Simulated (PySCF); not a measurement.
# Changing the system itself: H2O4W

Aim: change spin, charge, geometry, field or solvent of H2O4W, one at a time, and compare with the base run.

Program: PySCF 2.14.0. Level of theory: method and basis as typed in the scripts. These are calculated values, not measurements.

6 further runs of the same task are left out: 2 for a known fault of the program, 4 that didn't finish. Runs told in other sessions of the task aren't counted.

## (1) Starting geometry

H2O4W: 7 atoms, charge 0, spin multiplicity 1.

Bond lengths: W1–O2 1.727 Å, W1–O3 1.727 Å, W1–O4 1.901 Å, W1–O5 1.901 Å, O4–H6 0.974 Å, O5–H7 0.974 Å. Angles: O2–W1–O3 107.7°, O2–W1–O4 108.7°, O2–W1–O5 109.9°, O3–W1–O4 109.7°, O3–W1–O5 108.6°, O4–W1–O5 112.1°, W1–O4–H6 125.6°, W1–O5–H7 125.8°.

## (2) The base run

Input file input.py:

```python
from pyscf import gto, scf, mp

mol = gto.M(
    atom='W 0.0152 0.0109 -0.0004; O 0.1482 1.2667 -1.1781; O 1.5171 -0.0758 0.847; O -0.3108 -1.6331 -0.8983; O -1.3601 0.4315 1.2434; H 0.2304 -2.4396 -0.8189; H -1.9745 1.1852 1.1808',
    basis='lanl2dz',
    ecp={'W': 'lanl2dz'},
    charge=0,
    spin=0,
    verbose=4,
)
mf = scf.RHF(mol)
mf.level_shift = 0.3
mf.kernel()
mp.MP2(mf, frozen=4).kernel()
mf.dip_moment()
print('orbital energies (hartree):', mf.mo_energy[..., max(0, mol.nelec[1]-3):mol.nelec[0]+3].round(4))
```

Launch:

```sh
$ OMP_NUM_THREADS=1 python input.py
```

Output, shortened:

```text
[lines on the frontier levels of each cycle are left out]
PySCF version 2.14.0

[INPUT] verbose = 4
[INPUT] num. atoms = 7
[INPUT] num. electrons = 48
[INPUT] charge = 0
[INPUT] spin (= nelec alpha-beta = 2S) = 0
[INPUT] symmetry False subgroup None
[INPUT] Mole.unit = angstrom
[INPUT] Symbol           X                Y                Z      unit          X                Y                Z       unit  Magmom
[INPUT]  1 W      0.015200000000   0.010900000000  -0.000400000000 AA    0.028723837093   0.020598014758  -0.000755890450 Bohr   0.0
[INPUT]  2 O      0.148200000000   1.266700000000  -1.178100000000 AA    0.280057411661   2.393716081987  -2.226286347350 Bohr   0.0
[INPUT]  3 O      1.517100000000  -0.075800000000   0.847000000000 AA    2.866903503578  -0.143241240242   1.600598027507 Bohr   0.0
[INPUT]  4 O     -0.310800000000  -1.633100000000  -0.898300000000 AA   -0.587326879515  -3.086111734027  -1.697540977697 Bohr   0.0
[INPUT]  5 O     -1.360100000000   0.431500000000   1.243400000000 AA   -2.570216502021   0.815416822750   2.349685463284 Bohr   0.0
[INPUT]  6 H      0.230400000000  -2.439600000000  -0.818900000000 AA    0.435392899100  -4.610175853489  -1.547496723406 Bohr   0.0
[INPUT]  7 H     -1.974500000000   1.185200000000   1.180800000000 AA   -3.731264232954   2.239703402835   2.231388607886 Bohr   0.0

nuclear repulsion = 221.284648287584
number of shells = 31
number of NR pGTOs = 146
number of NR cGTOs = 62
basis = lanl2dz
ecp = {'W': 'lanl2dz'}

******** <class 'pyscf.scf.hf.RHF'> ********
method = RHF
initial guess = minao
damping factor = 0
level_shift factor = 0.3
DIIS = <class 'pyscf.scf.diis.CDIIS'>
diis_start_cycle = 1
diis_space = 8
diis_damp = 0
SCF conv_tol = 1e-09
SCF conv_tol_grad = None
SCF max_cycles = 50
direct_scf = True
direct_scf_tol = 1e-13
Set gradient conv threshold to 3.16228e-05
Initial guess from minao.
init E= -365.775282839499
cycle= 1 E= -366.800595444499  delta_E= -1.03  |g|= 1.88  |ddm|= 3.38
cycle= 2 E= -367.232781175312  delta_E= -0.432  |g|= 1.68  |ddm|= 2.62
cycle= 3 E= -367.754978775668  delta_E= -0.522  |g|= 0.431  |ddm|= 0.828
cycle= 4 E= -367.795981984201  delta_E= -0.041  |g|= 0.119  |ddm|= 0.248
cycle= 5 E= -367.799992030409  delta_E= -0.00401  |g|= 0.0212  |ddm|= 0.0927
cycle= 6 E= -367.80030101732  delta_E= -0.000309  |g|= 0.00881  |ddm|= 0.0343
cycle= 7 E= -367.800376348887  delta_E= -7.53e-05  |g|= 0.00503  |ddm|= 0.0176
cycle= 8 E= -367.800401046861  delta_E= -2.47e-05  |g|= 0.00289  |ddm|= 0.0101
cycle= 9 E= -367.800411140138  delta_E= -1.01e-05  |g|= 0.00144  |ddm|= 0.00718
cycle= 10 E= -367.800414006022  delta_E= -2.87e-06  |g|= 0.00079  |ddm|= 0.00378
cycle= 11 E= -367.80041517541  delta_E= -1.17e-06  |g|= 0.000373  |ddm|= 0.00288
cycle= 12 E= -367.800415418994  delta_E= -2.44e-07  |g|= 0.000181  |ddm|= 0.00134
cycle= 13 E= -367.800415470338  delta_E= -5.13e-08  |g|= 8.62e-05  |ddm|= 0.000623
cycle= 14 E= -367.800415480292  delta_E= -9.95e-09  |g|= 3.91e-05  |ddm|= 0.000261
cycle= 15 E= -367.800415482458  delta_E= -2.17e-09  |g|= 1.78e-05  |ddm|= 0.00012
cycle= 16 E= -367.800415482945  delta_E= -4.86e-10  |g|= 8.9e-06  |ddm|= 5.65e-05
Extra cycle  E= -367.800415483027  delta_E= -8.23e-11  |g|= 6.01e-06  |ddm|= 1.94e-05
converged SCF energy = -367.800415483027

******** <class 'pyscf.mp.mp2.RMP2'> ********
nocc = 20, nmo = 58
frozen orbitals 4
E(RMP2) = -368.612185439253  E_corr = -0.811769956226364
E(SCS-RMP2) = -368.564602622756  E_corr = -0.764187139728727
E_corr(same-spin) = -0.242234778164896
E_corr(oppo-spin) = -0.569535178061468
Dipole moment(X, Y, Z, Debye): -2.42974, -1.72774,  0.49302
orbital energies (hartree): [-0.5245 -0.5111 -0.4951  0.0198  0.0318  0.0539]
```

Run time: 2.5 s. Hardware: 1 thread of Arm Neoverse N1, shared host; peak memory 0.14 GiB.

Base result: E(SCF) = -367.800415 Eh, E(MP2) − E(SCF) = -0.81177 Eh, μ = 3.02 D (of the SCF density).

## (3) Lengths in bohr

Edit 1 changes length unit: angstrom → bohr.

input.py: that of step 2 with these lines changed.

```diff
@@ -8,2 +8,3 @@
     spin=0,
+    unit='bohr',
     verbose=4,
```

Launch:

```sh
$ OMP_NUM_THREADS=1 python input.py
```

Output:

```text
[... 8 set-up lines left out, the same as in an earlier log ...]
[INPUT] Mole.unit = bohr
[... 1 set-up line left out, the same as in an earlier log ...]
[INPUT]  1 W      0.008043493606   0.005768031599  -0.000211670884 AA    0.015200000000   0.010900000000  -0.000400000000 Bohr   0.0
[INPUT]  2 O      0.078424062658   0.670308773072  -0.623423672185 AA    0.148200000000   1.266700000000  -1.178100000000 Bohr   0.0
[INPUT]  3 O      0.802814746687  -0.040111632588   0.448213097649 AA    1.517100000000  -0.075800000000   0.847000000000 Bohr   0.0
[INPUT]  4 O     -0.164468277154  -0.864199303153  -0.475359888569 AA   -0.310800000000  -1.633100000000  -0.898300000000 Bohr   0.0
[INPUT]  5 O     -0.719733924572   0.228339966512   0.657978944058 AA   -1.360100000000   0.431500000000   1.243400000000 Bohr   0.0
[INPUT]  6 H      0.121922429396  -1.290980723760  -0.433343218022 AA    0.230400000000  -2.439600000000  -0.818900000000 Bohr   0.0
[INPUT]  7 H     -1.044860402962   0.627180830382   0.624852450654 AA   -1.974500000000   1.185200000000   1.180800000000 Bohr   0.0
[... 1 set-up line left out, the same as in an earlier log ...]
nuclear repulsion = 418.16738083424
[... 22 set-up lines left out, the same as in an earlier log ...]
init E= -380.735560994835
  HOMO = 0.389565078882436  LUMO = 0.405399257539154  gap/eV = 0.43087
cycle= 1 E= -348.128587117489  delta_E= 32.6  |g|= 4.22  |ddm|= 15.9
  HOMO = -0.9560082688871  LUMO = -0.691952797907948  gap/eV = 7.18532
cycle= 2 E= -351.325117909975  delta_E= -3.2  |g|= 2.54  |ddm|= 19.3
  HOMO = -0.0298388029120034  LUMO = 0.248988255656577  gap/eV = 7.58727
cycle= 3 E= -352.809870103658  delta_E= -1.48  |g|= 0.928  |ddm|= 7.85
  HOMO = 0.0224663658726172  LUMO = 0.353789956748154  gap/eV = 9.01577
cycle= 4 E= -353.117129787105  delta_E= -0.307  |g|= 0.272  |ddm|= 4.07
  HOMO = -0.00775532903180931  LUMO = 0.364179520457682  gap/eV = 10.12086
cycle= 5 E= -353.205634197282  delta_E= -0.0885  |g|= 0.194  |ddm|= 2.42
  HOMO = -0.0641039520725499  LUMO = 0.356481097596015  gap/eV = 11.44470
cycle= 6 E= -353.260373723996  delta_E= -0.0547  |g|= 0.15  |ddm|= 2.05
  HOMO = -0.114262850444419  LUMO = 0.344036994574951  gap/eV = 12.47097
cycle= 7 E= -353.301443543497  delta_E= -0.0411  |g|= 0.102  |ddm|= 2.03
  HOMO = -0.129281646791043  LUMO = 0.339194145920319  gap/eV = 12.74788
cycle= 8 E= -353.320261667572  delta_E= -0.0188  |g|= 0.0798  |ddm|= 1.25
  HOMO = -0.11514360101879  LUMO = 0.336031510818263  gap/eV = 12.27710
cycle= 9 E= -353.332747568489  delta_E= -0.0125  |g|= 0.0475  |ddm|= 1.18
  HOMO = -0.128257506675276  LUMO = 0.333107661335469  gap/eV = 12.55439
cycle= 10 E= -353.338096115112  delta_E= -0.00535  |g|= 0.0305  |ddm|= 0.886
  HOMO = -0.125903247600256  LUMO = 0.332514819103479  gap/eV = 12.47419
cycle= 11 E= -353.339921474001  delta_E= -0.00183  |g|= 0.0182  |ddm|= 0.578
  HOMO = -0.12478663405486  LUMO = 0.3321113515274  gap/eV = 12.43283
cycle= 12 E= -353.340558990839  delta_E= -0.000638  |g|= 0.0104  |ddm|= 0.366
  HOMO = -0.125356189238563  LUMO = 0.331949333048278  gap/eV = 12.44392
cycle= 13 E= -353.340756697371  delta_E= -0.000198  |g|= 0.00627  |ddm|= 0.189
  HOMO = -0.124706389233832  LUMO = 0.331997348539926  gap/eV = 12.42754
cycle= 14 E= -353.340832559252  delta_E= -7.59e-05  |g|= 0.00381  |ddm|= 0.106
  HOMO = -0.124328896082222  LUMO = 0.332019459429945  gap/eV = 12.41787
cycle= 15 E= -353.340866555565  delta_E= -3.4e-05  |g|= 0.00258  |ddm|= 0.0612
  HOMO = -0.124558589162223  LUMO = 0.332022009906103  gap/eV = 12.42419
cycle= 16 E= -353.340884260676  delta_E= -1.77e-05  |g|= 0.00199  |ddm|= 0.0332
  HOMO = -0.124618262867514  LUMO = 0.332015057144528  gap/eV = 12.42563
cycle= 17 E= -353.340895460146  delta_E= -1.12e-05  |g|= 0.00154  |ddm|= 0.0254
  HOMO = -0.124592042234589  LUMO = 0.332047048844423  gap/eV = 12.42578
cycle= 18 E= -353.340903020141  delta_E= -7.56e-06  |g|= 0.00134  |ddm|= 0.0228
  HOMO = -0.124631943189979  LUMO = 0.332040979614829  gap/eV = 12.42670
cycle= 19 E= -353.340906993697  delta_E= -3.97e-06  |g|= 0.00097  |ddm|= 0.0155
  HOMO = -0.124631123879631  LUMO = 0.332064305836122  gap/eV = 12.42732
cycle= 20 E= -353.340909511127  delta_E= -2.52e-06  |g|= 0.000936  |ddm|= 0.015
  HOMO = -0.124626463245903  LUMO = 0.332070445700904  gap/eV = 12.42736
cycle= 21 E= -353.340910775652  delta_E= -1.26e-06  |g|= 0.000711  |ddm|= 0.0102
  HOMO = -0.124628116397734  LUMO = 0.332073463884237  gap/eV = 12.42748
cycle= 22 E= -353.340911372595  delta_E= -5.97e-07  |g|= 0.000505  |ddm|= 0.00679
  HOMO = -0.124633461812376  LUMO = 0.332078909962926  gap/eV = 12.42778
cycle= 23 E= -353.34091165662  delta_E= -2.84e-07  |g|= 0.000332  |ddm|= 0.00464
  HOMO = -0.124632730041409  LUMO = 0.332084775997755  gap/eV = 12.42792
cycle= 24 E= -353.340911785048  delta_E= -1.28e-07  |g|= 0.000225  |ddm|= 0.00328
  HOMO = -0.12463507301268  LUMO = 0.332087678427785  gap/eV = 12.42806
cycle= 25 E= -353.340911840386  delta_E= -5.53e-08  |g|= 0.000149  |ddm|= 0.00221
  HOMO = -0.124635368151569  LUMO = 0.332090002088181  gap/eV = 12.42813
cycle= 26 E= -353.34091186411  delta_E= -2.37e-08  |g|= 9.88e-05  |ddm|= 0.00153
  HOMO = -0.124634734617246  LUMO = 0.332091505532063  gap/eV = 12.42815
cycle= 27 E= -353.340911873657  delta_E= -9.55e-09  |g|= 6.4e-05  |ddm|= 0.000987
  HOMO = -0.124634851813045  LUMO = 0.332091948663482  gap/eV = 12.42817
cycle= 28 E= -353.340911877407  delta_E= -3.75e-09  |g|= 4.08e-05  |ddm|= 0.000614
  HOMO = -0.124634887796159  LUMO = 0.332092050503704  gap/eV = 12.42817
cycle= 29 E= -353.340911878863  delta_E= -1.46e-09  |g|= 2.68e-05  |ddm|= 0.000384
  HOMO = -0.124634863850009  LUMO = 0.332092001378527  gap/eV = 12.42817
cycle= 30 E= -353.340911879426  delta_E= -5.63e-10  |g|= 1.84e-05  |ddm|= 0.000239
  HOMO = -0.124634810097636  LUMO = 0.0320913400144537  gap/eV = 4.26474
Extra cycle  E= -353.3409118797  delta_E= -2.74e-10  |g|= 1.26e-05  |ddm|= 0.000168
converged SCF energy = -353.3409118797

******** <class 'pyscf.mp.mp2.RMP2'> ********
nocc = 20, nmo = 58
frozen orbitals 4
E(RMP2) = -353.820459007759  E_corr = -0.47954712805943
E(SCS-RMP2) = -353.79114450424  E_corr = -0.45023262453978
E_corr(same-spin) = -0.144489148997927
E_corr(oppo-spin) = -0.335057979061503
Dipole moment(X, Y, Z, Debye):  0.33441,  0.20317, -0.03943
orbital energies (hartree): [-0.44   -0.3168 -0.1246  0.0321  0.0432  0.0476]
```

It took 2.9 s on 1 thread of Arm Neoverse N1, shared host; peak memory 0.14 GiB.

The length unit (bohr) was meant as a poor choice, so the numbers below may not describe H2O4W as the base run means it. Result: E(SCF) = -353.340912 Eh, E(MP2) − E(SCF) = -0.47955 Eh, μ = 0.39 D (reversed against the base) (of the SCF density).

## (4) Electric field -0.01 a.u.

Edit 2 changes electric field: none → -0.01 a.u.

input.py: that of step 2 with these lines changed.

```diff
@@ -11,2 +11,7 @@
 mf = scf.RHF(mol)
+field = -0.01  # electric field along z, atomic units
+h = mf.get_hcore() + field*mol.intor('int1e_r')[2]
+mf.get_hcore = lambda *args: h
+e_nuc = mol.energy_nuc() - field*mol.atom_charges() @ mol.atom_coords()[:, 2]
+mf.energy_nuc = lambda *args: e_nuc
 mf.level_shift = 0.3
```

Launch:

```sh
$ OMP_NUM_THREADS=1 python input.py
```

Output, shortened:

```text
[lines on the frontier levels of each cycle are left out]
[... 41 set-up lines left out, the same as in an earlier log ...]
init E= -365.775260981248
cycle= 1 E= -366.800465354872  delta_E= -1.03  |g|= 1.88  |ddm|= 3.38
cycle= 2 E= -367.226400518244  delta_E= -0.426  |g|= 1.69  |ddm|= 2.62
cycle= 3 E= -367.754415788424  delta_E= -0.528  |g|= 0.435  |ddm|= 0.832
cycle= 4 E= -367.79585337846  delta_E= -0.0414  |g|= 0.121  |ddm|= 0.25
cycle= 5 E= -367.799987934369  delta_E= -0.00413  |g|= 0.023  |ddm|= 0.0941
cycle= 6 E= -367.800296706796  delta_E= -0.000309  |g|= 0.0122  |ddm|= 0.0341
cycle= 7 E= -367.80038443505  delta_E= -8.77e-05  |g|= 0.00563  |ddm|= 0.0169
cycle= 8 E= -367.800419753663  delta_E= -3.53e-05  |g|= 0.0036  |ddm|= 0.012
cycle= 9 E= -367.800434150066  delta_E= -1.44e-05  |g|= 0.00206  |ddm|= 0.00774
cycle= 10 E= -367.800440528213  delta_E= -6.38e-06  |g|= 0.00107  |ddm|= 0.00588
cycle= 11 E= -367.80044248999  delta_E= -1.96e-06  |g|= 0.000602  |ddm|= 0.00334
cycle= 12 E= -367.800443184961  delta_E= -6.95e-07  |g|= 0.000304  |ddm|= 0.00228
cycle= 13 E= -367.800443334617  delta_E= -1.5e-07  |g|= 0.00016  |ddm|= 0.00103
cycle= 14 E= -367.800443370589  delta_E= -3.6e-08  |g|= 9.47e-05  |ddm|= 0.000482
cycle= 15 E= -367.800443383633  delta_E= -1.3e-08  |g|= 4.63e-05  |ddm|= 0.000287
cycle= 16 E= -367.800443387225  delta_E= -3.59e-09  |g|= 3.02e-05  |ddm|= 0.00015
cycle= 17 E= -367.800443388411  delta_E= -1.19e-09  |g|= 1.5e-05  |ddm|= 8.01e-05
cycle= 18 E= -367.800443388866  delta_E= -4.55e-10  |g|= 8.02e-06  |ddm|= 5.77e-05
Extra cycle  E= -367.800443388948  delta_E= -8.21e-11  |g|= 6e-06  |ddm|= 1.8e-05
converged SCF energy = -367.800443388948

******** <class 'pyscf.mp.mp2.RMP2'> ********
nocc = 20, nmo = 58
frozen orbitals 4
E(RMP2) = -368.613492965659  E_corr = -0.813049576711455
E(SCS-RMP2) = -368.565793954437  E_corr = -0.765350565489356
E_corr(same-spin) = -0.242664146035835
E_corr(oppo-spin) = -0.57038543067562
Dipole moment(X, Y, Z, Debye): -2.46757, -1.68510, -0.50690
orbital energies (hartree): [-0.5271 -0.5072 -0.4936  0.02    0.0322  0.0524]
```

Run time: 2.5 s. Hardware: 1 thread of Arm Neoverse N1, shared host.

This run: E(SCF) = -367.800443 Eh (-0.0008 eV from the base), E(MP2) − E(SCF) = -0.81305 Eh, μ = 3.03 D (of the SCF density).

## (5) Side by side

| run | E(SCF) (hartree) | from base (eV) | cycles | gap (eV) | SCF dipole (D) | after the SCF |
| --- | --- | --- | --- | --- | --- | --- |
| base | -367.800415 | 0 | 16 | 14.01 | 3.02 | MP2 correlation -22.089 eV, core frozen |
| lengths in bohr (poor choice) | -353.340912 | not comparable | 30 | 4.26 | 0.39 | MP2 correlation -13.049 eV, core frozen |
| electric field -0.01 a.u. | -367.800443 | -0.0008 | 18 | 13.98 | 3.03 | MP2 correlation -22.124 eV, core frozen |

Rows marked «poor choice» come from settings spoiled on purpose.
